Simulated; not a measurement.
# NiPt: the cost of one run

Program: an electronic-structure code. Level of theory: reference: DFT r2SCAN, plane waves, PAW, scalar-relativistic, no spin polarisation. These are calculated values, not measurements.

## (1) The starting structure

It takes space group P4/mmm (No. 123, tetragonal). Conventional cell: a = 2.728 Å, b = 2.728 Å, c = 3.708 Å, α = 90.00°, β = 90.00°, γ = 90.00°. Around Ni (site symmetry 4/mmm) lie 8 Pt at 2.68 Å and 4 Ni at 2.73 Å. Around Pt (site symmetry 4/mmm) lie 8 Ni at 2.68 Å and 4 Pt at 2.73 Å.

Coordinates:

```cif
data_structure
_symmetry_space_group_name_H-M 'P 1'
_symmetry_Int_Tables_number 1
_cell_length_a 3.8578
_cell_length_b 3.8578
_cell_length_c 3.7085
_cell_angle_alpha 90.000
_cell_angle_beta 90.000
_cell_angle_gamma 90.000
_cell_volume 55.19
loop_
_atom_site_label
_atom_site_type_symbol
_atom_site_fract_x
_atom_site_fract_y
_atom_site_fract_z
_atom_site_occupancy
Ni1 Ni 0.00000 0.50000 0.50000 1
Ni2 Ni 0.50000 0.00000 0.50000 1
Pt1 Pt 0.00000 0.00000 0.00000 1
Pt2 Pt 0.50000 0.50000 0.00000 1
```

## (2) Baseline

The input, input.yaml:

```yaml
crystal:
  lattice:
    - [3.85779, 0.0, 0.0]
    - [0.0, 3.85779, 0.0]
    - [0.0, 0.0, 3.70845]
  atoms:
    - { symbol: Ni, position: [0.0, 0.5, 0.5] }
    - { symbol: Ni, position: [0.5, 0.0, 0.5] }
    - { symbol: Pt, position: [0.0, 0.0, 0.0] }
    - { symbol: Pt, position: [0.5, 0.5, 0.0] }
  symmetry: { tolerance: 0.0003 }
kpoints:
  mp_grid: { grid: [5, 5, 5], shift: [0, 0, 0] }
magnetization:
  spin_polarized: false
scf:
  occupations: { method: fermi_dirac }
hamiltonian:
  pseudopotentials: { kind: paw }
  xc: r2scan
basis:
  ecutwfc: 500
output:
  forces: true
  stress: true
  eigenvalues: true
```

Started as:

```bash
dft run input.yaml --threads 1 --pin off --max-ram 2560MiB --backend cpu --events-out ev --progress --plain --runs-dir out
```

**Question.** How long does this run take on 1 thread of Intel Xeon 6975P-C (Granite Rapids), shared host, and how much memory does it need?

About 3.3 s, with a peak of 0.53 GiB.
